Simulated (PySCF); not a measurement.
# YbP (quartet): the SCF solver's settings

Do solver options change the result for YbP (quartet), or only the number of cycles?

Computed with PySCF 2.14.0. Level: method and basis as typed in the scripts.

1 further run of the same task is left out (for a known fault of the program).

## Step 1: The starting structure

YbP (quartet): 2 atoms, charge 0, spin multiplicity 4.

Bond lengths: Yb1–P2 2.304 Å.

## Step 2: The base run

The input, input.py:

```python
from pyscf import gto, scf

mol = gto.M(
    atom='Yb 0 0 0; P 0 0 2.304',
    basis='x2c-svpall',
    charge=0,
    spin=3,
    verbose=3,
)
mf = scf.UHF(mol)
mf = mf.sfx2c1e()
mf.kernel()
mf.analyze()
print('orbital energies (hartree):', [e[max(0, n-3):n+3].round(4) for e, n in zip(mf.mo_energy, mol.nelec)])
```

Run with:

```bash
python input.py
```

Its log is not repeated here.

It gives: E(SCF) = -14396.665375 Eh, ⟨S²⟩ = 3.761, μ = 3.90 D.

The bond length is a typed value, not an optimised one. No search for the lowest state was made; open d or f shells can end in a higher solution. The quartet is typed in the script; nothing here shows that it is the ground state.

## Step 3: Damping 0.5

Run 1 changes damping: none → 0.5.

input.py, as its differences from that of step 2:

```diff
@@ -11,2 +11,4 @@
 mf = mf.sfx2c1e()
+mf.damp = 0.5
+mf.diis_start_cycle = 8
 mf.kernel()
```

Run with:

```bash
python input.py
```

Log:

```text
converged SCF energy = -14396.6653754126  <S^2> = 3.7614477  2S+1 = 4.0057197
**** MO energy ****
                             alpha | beta                alpha | beta
MO #1   energy= -2265.60097839697  | -2265.60048029219  occ= 1 | 1
MO #2   energy= -388.60308478075   | -388.602538408148  occ= 1 | 1
MO #3   energy= -343.081594913834  | -343.081035664198  occ= 1 | 1
MO #4   energy= -343.081138943958  | -343.080879755949  occ= 1 | 1
MO #5   energy= -343.081138943955  | -343.080879755945  occ= 1 | 1
MO #6   energy= -89.6173140760911  | -89.6165862408147  occ= 1 | 1
MO #7   energy= -80.0703493953463  | -80.0589581192885  occ= 1 | 1
MO #8   energy= -75.5872104380355  | -75.5860899782665  occ= 1 | 1
MO #9   energy= -75.5857926681544  | -75.5856696612656  occ= 1 | 1
MO #10  energy= -75.5857926681388  | -75.5856696612501  occ= 1 | 1
MO #11  energy= -58.0535915530205  | -58.0527440156064  occ= 1 | 1
MO #12  energy= -58.0532158488973  | -58.0526946138443  occ= 1 | 1
MO #13  energy= -58.0532158488956  | -58.0526946138403  occ= 1 | 1
MO #14  energy= -58.0525798766736  | -58.0526811948584  occ= 1 | 1
MO #15  energy= -58.0525798766707  | -58.0526811948574  occ= 1 | 1
MO #16  energy= -18.632112532372   | -18.6304243035577  occ= 1 | 1
MO #17  energy= -13.9229158693504  | -13.9212623074073  occ= 1 | 1
MO #18  energy= -13.9218766203743  | -13.9212623074052  occ= 1 | 1
MO #19  energy= -13.9218766203732  | -13.9207520745664  occ= 1 | 1
MO #20  energy= -7.53311506541975  | -7.53267195669551  occ= 1 | 1
MO #21  energy= -7.53283058409796  | -7.53267195669193  occ= 1 | 1
MO #22  energy= -7.53283058409624  | -7.53141044238212  occ= 1 | 1
MO #23  energy= -7.53277557692893  | -7.53141044221997  occ= 1 | 1
MO #24  energy= -7.53277557676805  | -7.53095649966432  occ= 1 | 1
MO #25  energy= -7.47089141218225  | -7.4581238048903   occ= 1 | 1
MO #26  energy= -5.33795700714943  | -5.31768817761736  occ= 1 | 1
MO #27  energy= -5.33795700713897  | -5.30811725163406  occ= 1 | 1
MO #28  energy= -5.32603533244159  | -5.30811725162589  occ= 1 | 1
MO #29  energy= -2.4238807684304   | -2.41589181977309  occ= 1 | 1
MO #30  energy= -1.26414475205717  | -1.2470285351851   occ= 1 | 1
MO #31  energy= -1.24248077345425  | -1.23522710867512  occ= 1 | 1
MO #32  energy= -1.24248077342609  | -1.23522710864455  occ= 1 | 1
MO #33  energy= -0.759759339620189 | -0.589154942776403 occ= 1 | 1
MO #34  energy= -0.480340445655572 | -0.479853537313949 occ= 1 | 1
MO #35  energy= -0.480340445646756 | -0.479853537311557 occ= 1 | 1
MO #36  energy= -0.479659523479789 | -0.478671618218763 occ= 1 | 1
MO #37  energy= -0.479659523477381 | -0.478671618209723 occ= 1 | 1
MO #38  energy= -0.479328254157007 | -0.474644544693751 occ= 1 | 1
MO #39  energy= -0.479328254147107 | -0.474644544683281 occ= 1 | 1
MO #40  energy= -0.477472603568378 | -0.472962174877565 occ= 1 | 1
MO #41  energy= -0.351973997771009 | -0.265867604505402 occ= 1 | 1
MO #42  energy= -0.351973997759855 | 0.018140372424669  occ= 1 | 0
MO #43  energy= -0.311517766011584 | 0.0413192658769686 occ= 1 | 0
MO #44  energy= -0.188993105952399 | 0.0413192658933692 occ= 1 | 0
MO #45  energy= 0.0740044279393078 | 0.106639641427275  occ= 0 | 0
MO #46  energy= 0.0746521768693193 | 0.113010714208388  occ= 0 | 0
MO #47  energy= 0.0746521768986292 | 0.113010714232252  occ= 0 | 0
MO #48  energy= 0.0862540162179131 | 0.122269400831557  occ= 0 | 0
MO #49  energy= 0.0862540162401654 | 0.122269400846865  occ= 0 | 0
MO #50  energy= 0.162357906235445  | 0.199283790553454  occ= 0 | 0
MO #51  energy= 0.162357906275216  | 0.224430546785598  occ= 0 | 0
MO #52  energy= 0.163290878614966  | 0.224430546814067  occ= 0 | 0
MO #53  energy= 0.237645934813174  | 0.262724420243234  occ= 0 | 0
MO #54  energy= 0.278528892487047  | 0.30450774129855   occ= 0 | 0
MO #55  energy= 0.278528892536076  | 0.304507741332574  occ= 0 | 0
MO #56  energy= 0.30176209909017   | 0.312819012746371  occ= 0 | 0
MO #57  energy= 0.301762099135675  | 0.312819012790475  occ= 0 | 0
MO #58  energy= 0.40038107576963   | 0.432289972692978  occ= 0 | 0
MO #59  energy= 0.586462832055503  | 0.624470546660632  occ= 0 | 0
MO #60  energy= 0.765504722722572  | 0.808992857210871  occ= 0 | 0
MO #61  energy= 0.765504722732073  | 0.85208383720193   occ= 0 | 0
MO #62  energy= 0.768124116518189  | 0.852083837230186  occ= 0 | 0
MO #63  energy= 0.768124116541141  | 0.898686593341351  occ= 0 | 0
MO #64  energy= 0.775864520509025  | 0.898686593348654  occ= 0 | 0
MO #65  energy= 0.906455904916161  | 0.967530297079573  occ= 0 | 0
MO #66  energy= 0.906455905001065  | 0.967530297164554  occ= 0 | 0
MO #67  energy= 1.09262864230585   | 1.12406180492113   occ= 0 | 0
MO #68  energy= 1.49824122871184   | 1.50717442402133   occ= 0 | 0
MO #69  energy= 1.49824122871825   | 1.50717442402772   occ= 0 | 0
MO #70  energy= 1.50832179573676   | 1.51833951185216   occ= 0 | 0
MO #71  energy= 1.50832179577386   | 1.51833951188893   occ= 0 | 0
MO #72  energy= 1.58100218704974   | 1.59154998384447   occ= 0 | 0
MO #73  energy= 1.58100218706475   | 1.59154998386849   occ= 0 | 0
MO #74  energy= 1.59949940761951   | 1.60866802714195   occ= 0 | 0
MO #75  energy= 1.59949940766369   | 1.61115640595402   occ= 0 | 0
MO #76  energy= 1.6008908373719    | 1.61115640599913   occ= 0 | 0
MO #77  energy= 1.74015544752024   | 1.74548395081006   occ= 0 | 0
MO #78  energy= 1.7401554475299    | 1.74548395082117   occ= 0 | 0
MO #79  energy= 1.75951404776948   | 1.77833839162095   occ= 0 | 0
MO #80  energy= 1.79399865792557   | 1.80657336309819   occ= 0 | 0
MO #81  energy= 1.79399865801593   | 1.80657336319273   occ= 0 | 0
MO #82  energy= 2.11954741453023   | 2.12834995380647   occ= 0 | 0
MO #83  energy= 2.2094284480766    | 2.21636437525905   occ= 0 | 0
MO #84  energy= 2.20942844809047   | 2.21636437527291   occ= 0 | 0
MO #85  energy= 2.21410834816746   | 2.2212236626864    occ= 0 | 0
MO #86  energy= 2.21410834819255   | 2.22122366271151   occ= 0 | 0
MO #87  energy= 2.2226014551815    | 2.23090862493763   occ= 0 | 0
MO #88  energy= 2.22260145520337   | 2.2309086249595    occ= 0 | 0
MO #89  energy= 2.30457822983244   | 2.3128380284425    occ= 0 | 0
MO #90  energy= 2.30457822985187   | 2.31283802846743   occ= 0 | 0
MO #91  energy= 2.44824670259138   | 2.45393451185969   occ= 0 | 0
MO #92  energy= 4.98211322153863   | 4.98335763758753   occ= 0 | 0
MO #93  energy= 4.98211322154356   | 4.98335763759244   occ= 0 | 0
MO #94  energy= 4.98600722267336   | 4.98913210283672   occ= 0 | 0
MO #95  energy= 4.98600722269539   | 4.98913210285837   occ= 0 | 0
MO #96  energy= 5.03867838877933   | 5.04351043632665   occ= 0 | 0
MO #97  energy= 5.03867838880071   | 5.04351043634865   occ= 0 | 0
MO #98  energy= 5.15261841335842   | 5.15691173867438   occ= 0 | 0
MO #99  energy= 57.3257628768362   | 57.3262174203794   occ= 0 | 0
MO #100 energy= 57.3264946601709   | 57.3268055289923   occ= 0 | 0
MO #101 energy= 57.3264946603106   | 57.3268055291325   occ= 0 | 0
MO #102 energy= 57.3269598138516   | 57.3271713547025   occ= 0 | 0
MO #103 energy= 57.3269598138707   | 57.3271713547212   occ= 0 | 0

To work with the spin densities directly, `use mulliken_meta_spin()` only printing them here.

 ** Mulliken spin pop alpha/beta on meta-lowdin orthogonal AOs **
 ** Mulliken Spin Density (per atom)  **
spin density of  0 Yb =      0.93045
spin density of  1 P =      2.06955
 ** Mulliken pop alpha/beta on meta-lowdin orthogonal AOs **
 ** Mulliken atomic charges   ( Nelec_alpha | Nelec_beta ) **
charge of  0Yb =      0.74614  (    35.09215     34.16170 )
charge of  1P =     -0.74614  (     8.90785      6.83830 )
Dipole moment(X, Y, Z, Debye): -0.00000,  0.00000, -3.90477
orbital energies (hartree): [array([-0.352 , -0.3115, -0.189 ,  0.074 ,  0.0747,  0.0747]), array([-0.4746, -0.473 , -0.2659,  0.0181,  0.0413,  0.0413])]
```

Run time: 15 s. Hardware: 1 thread, shared host.

Outcome: E(SCF) = -14396.665375 Eh (no change), ⟨S²⟩ = 3.761, μ = 3.90 D.

The script also starts DIIS later, which adds to the count of cycles.

## Step 4: Level shift 0.1 hartree

Run 2 changes level shift: none → 0.1 hartree.

input.py, as its differences from that of step 2:

```diff
@@ -11,2 +11,3 @@
 mf = mf.sfx2c1e()
+mf.level_shift = 0.1
 mf.kernel()
```

Run with:

```bash
python input.py
```

Log:

```text
converged SCF energy = -14396.6653754126  <S^2> = 3.761448  2S+1 = 4.0057199
**** MO energy ****
                             alpha | beta                alpha | beta
MO #1   energy= -2265.60097854992  | -2265.6004804601   occ= 1 | 1
MO #2   energy= -388.603084898189  | -388.602538516017  occ= 1 | 1
MO #3   energy= -343.081595059442  | -343.081035788628  occ= 1 | 1
MO #4   energy= -343.081139041736  | -343.080879847711  occ= 1 | 1
MO #5   energy= -343.081139041732  | -343.080879847706  occ= 1 | 1
MO #6   energy= -89.6173142171215  | -89.6165862541682  occ= 1 | 1
MO #7   energy= -80.0703489105407  | -80.058957641983   occ= 1 | 1
MO #8   energy= -75.5872106879371  | -75.586089980993   occ= 1 | 1
MO #9   energy= -75.5857927492712  | -75.5856696386731  occ= 1 | 1
MO #10  energy= -75.5857927492555  | -75.5856696386575  occ= 1 | 1
MO #11  energy= -58.0535918530825  | -58.0527439123254  occ= 1 | 1
MO #12  energy= -58.0532160325667  | -58.052694617744   occ= 1 | 1
MO #13  energy= -58.053216032565   | -58.0526946177402  occ= 1 | 1
MO #14  energy= -58.052579952093   | -58.0526812043215  occ= 1 | 1
MO #15  energy= -58.0525799520902  | -58.0526812043205  occ= 1 | 1
MO #16  energy= -18.632112564745   | -18.6304240481117  occ= 1 | 1
MO #17  energy= -13.9229161077862  | -13.9212619269766  occ= 1 | 1
MO #18  energy= -13.92187649476    | -13.9212619269746  occ= 1 | 1
MO #19  energy= -13.921876494759   | -13.9207518614523  occ= 1 | 1
MO #20  energy= -7.53311536677487  | -7.53267156937712  occ= 1 | 1
MO #21  energy= -7.53283038241027  | -7.53267156937359  occ= 1 | 1
MO #22  energy= -7.53283038240857  | -7.53141007313383  occ= 1 | 1
MO #23  energy= -7.53277565053908  | -7.53141007297165  occ= 1 | 1
MO #24  energy= -7.5327756503782   | -7.53095599073196  occ= 1 | 1
MO #25  energy= -7.470890927009    | -7.45812337579962  occ= 1 | 1
MO #26  energy= -5.33795646281489  | -5.31768752795965  occ= 1 | 1
MO #27  energy= -5.33795646280442  | -5.30811675626259  occ= 1 | 1
MO #28  energy= -5.32603492714823  | -5.30811675625445  occ= 1 | 1
MO #29  energy= -2.42388001184005  | -2.41589101585653  occ= 1 | 1
MO #30  energy= -1.26414466608854  | -1.24702786279454  occ= 1 | 1
MO #31  energy= -1.24247977223844  | -1.23522599149315  occ= 1 | 1
MO #32  energy= -1.24247977221031  | -1.23522599146254  occ= 1 | 1
MO #33  energy= -0.759758652207523 | -0.58915396739804  occ= 1 | 1
MO #34  energy= -0.480340283619748 | -0.479853049917522 occ= 1 | 1
MO #35  energy= -0.480340283610927 | -0.479853049915123 occ= 1 | 1
MO #36  energy= -0.479659139270449 | -0.478671327263013 occ= 1 | 1
MO #37  energy= -0.479659139268025 | -0.478671327253989 occ= 1 | 1
MO #38  energy= -0.479328139586411 | -0.474643433785975 occ= 1 | 1
MO #39  energy= -0.479328139576509 | -0.474643433775493 occ= 1 | 1
MO #40  energy= -0.47747311462306  | -0.472961040828078 occ= 1 | 1
MO #41  energy= -0.351973007617784 | -0.265865757164796 occ= 1 | 1
MO #42  energy= -0.351973007606634 | 0.0181401188145664 occ= 1 | 0
MO #43  energy= -0.311517023084363 | 0.0413205885997446 occ= 1 | 0
MO #44  energy= -0.18899285212084  | 0.0413205886161597 occ= 1 | 0
MO #45  energy= 0.0740050572405144 | 0.106636242961181  occ= 0 | 0
MO #46  energy= 0.0746521529911503 | 0.113011919615721  occ= 0 | 0
MO #47  energy= 0.0746521530204804 | 0.113011919639584  occ= 0 | 0
MO #48  energy= 0.0862543465527669 | 0.122268160990086  occ= 0 | 0
MO #49  energy= 0.0862543465750208 | 0.12226816100546   occ= 0 | 0
MO #50  energy= 0.162358003185694  | 0.19928288592306   occ= 0 | 0
MO #51  energy= 0.162358003225463  | 0.224431513906949  occ= 0 | 0
MO #52  energy= 0.163291040253607  | 0.224431513935467  occ= 0 | 0
MO #53  energy= 0.237645127604515  | 0.262725374124746  occ= 0 | 0
MO #54  energy= 0.278529427758263  | 0.304508064132991  occ= 0 | 0
MO #55  energy= 0.278529427807299  | 0.304508064167001  occ= 0 | 0
MO #56  energy= 0.301763116867666  | 0.312820550972975  occ= 0 | 0
MO #57  energy= 0.30176311691316   | 0.312820551017076  occ= 0 | 0
MO #58  energy= 0.400380813266274  | 0.432289788821521  occ= 0 | 0
MO #59  energy= 0.586463253779804  | 0.624471087211944  occ= 0 | 0
MO #60  energy= 0.765505553785127  | 0.808993926044436  occ= 0 | 0
MO #61  energy= 0.765505553794629  | 0.852084721533314  occ= 0 | 0
MO #62  energy= 0.768124804809703  | 0.852084721561556  occ= 0 | 0
MO #63  energy= 0.768124804832643  | 0.898687296001427  occ= 0 | 0
MO #64  energy= 0.775864201194273  | 0.898687296008718  occ= 0 | 0
MO #65  energy= 0.906456398280643  | 0.967530933887178  occ= 0 | 0
MO #66  energy= 0.906456398365482  | 0.96753093397213   occ= 0 | 0
MO #67  energy= 1.09262918836971   | 1.12406214603756   occ= 0 | 0
MO #68  energy= 1.49824261644736   | 1.5071763387777    occ= 0 | 0
MO #69  energy= 1.49824261645378   | 1.50717633878409   occ= 0 | 0
MO #70  energy= 1.50832268502465   | 1.51834031821518   occ= 0 | 0
MO #71  energy= 1.50832268506175   | 1.51834031825194   occ= 0 | 0
MO #72  energy= 1.58100292162337   | 1.59155154719217   occ= 0 | 0
MO #73  energy= 1.58100292163833   | 1.59155154721628   occ= 0 | 0
MO #74  energy= 1.59949989635802   | 1.60866838337493   occ= 0 | 0
MO #75  energy= 1.59949989640224   | 1.61115613837299   occ= 0 | 0
MO #76  energy= 1.60089132346472   | 1.61115613841826   occ= 0 | 0
MO #77  energy= 1.74015666138562   | 1.74548517289858   occ= 0 | 0
MO #78  energy= 1.74015666139521   | 1.74548517290965   occ= 0 | 0
MO #79  energy= 1.75951383124992   | 1.77833869622459   occ= 0 | 0
MO #80  energy= 1.79399936049774   | 1.80657402677243   occ= 0 | 0
MO #81  energy= 1.79399936058807   | 1.80657402686713   occ= 0 | 0
MO #82  energy= 2.11954762780755   | 2.12835044966788   occ= 0 | 0
MO #83  energy= 2.20943023717635   | 2.21636658080753   occ= 0 | 0
MO #84  energy= 2.20943023719022   | 2.21636658082139   occ= 0 | 0
MO #85  energy= 2.21410955892564   | 2.22122489470314   occ= 0 | 0
MO #86  energy= 2.21410955895073   | 2.22122489472825   occ= 0 | 0
MO #87  energy= 2.22260216590488   | 2.23090931554568   occ= 0 | 0
MO #88  energy= 2.22260216592674   | 2.23090931556755   occ= 0 | 0
MO #89  energy= 2.30457869623776   | 2.31283855506963   occ= 0 | 0
MO #90  energy= 2.30457869625716   | 2.31283855509454   occ= 0 | 0
MO #91  energy= 2.44824711528167   | 2.45393532794679   occ= 0 | 0
MO #92  energy= 4.98211426603172   | 4.98335870351576   occ= 0 | 0
MO #93  energy= 4.98211426603662   | 4.9833587035207    occ= 0 | 0
MO #94  energy= 4.98600789039081   | 4.98913272481831   occ= 0 | 0
MO #95  energy= 4.9860078904129    | 4.98913272484003   occ= 0 | 0
MO #96  energy= 5.03867880265603   | 5.04351115815836   occ= 0 | 0
MO #97  energy= 5.0386788026774    | 5.04351115818033   occ= 0 | 0
MO #98  energy= 5.15261868394948   | 5.15691253503512   occ= 0 | 0
MO #99  energy= 57.3257626523473   | 57.3262173474914   occ= 0 | 0
MO #100 energy= 57.3264945260223   | 57.3268055322612   occ= 0 | 0
MO #101 energy= 57.3264945261607   | 57.3268055323999   occ= 0 | 0
MO #102 energy= 57.3269598392092   | 57.3271714688926   occ= 0 | 0
MO #103 energy= 57.3269598392142   | 57.3271714688964   occ= 0 | 0

To work with the spin densities directly, `use mulliken_meta_spin()` only printing them here.

 ** Mulliken spin pop alpha/beta on meta-lowdin orthogonal AOs **
 ** Mulliken Spin Density (per atom)  **
spin density of  0 Yb =      0.93044
spin density of  1 P =      2.06956
 ** Mulliken pop alpha/beta on meta-lowdin orthogonal AOs **
 ** Mulliken atomic charges   ( Nelec_alpha | Nelec_beta ) **
charge of  0Yb =      0.74613  (    35.09216     34.16171 )
charge of  1P =     -0.74613  (     8.90784      6.83829 )
Dipole moment(X, Y, Z, Debye): -0.00000,  0.00000, -3.90497
orbital energies (hartree): [array([-0.352 , -0.3115, -0.189 ,  0.074 ,  0.0747,  0.0747]), array([-0.4746, -0.473 , -0.2659,  0.0181,  0.0413,  0.0413])]
```

Run time: 15 s. Hardware: 1 thread, shared host.

This run: E(SCF) = -14396.665375 Eh (no change), ⟨S²⟩ = 3.761, μ = 3.90 D.

(Continued in part 2 of 3.)
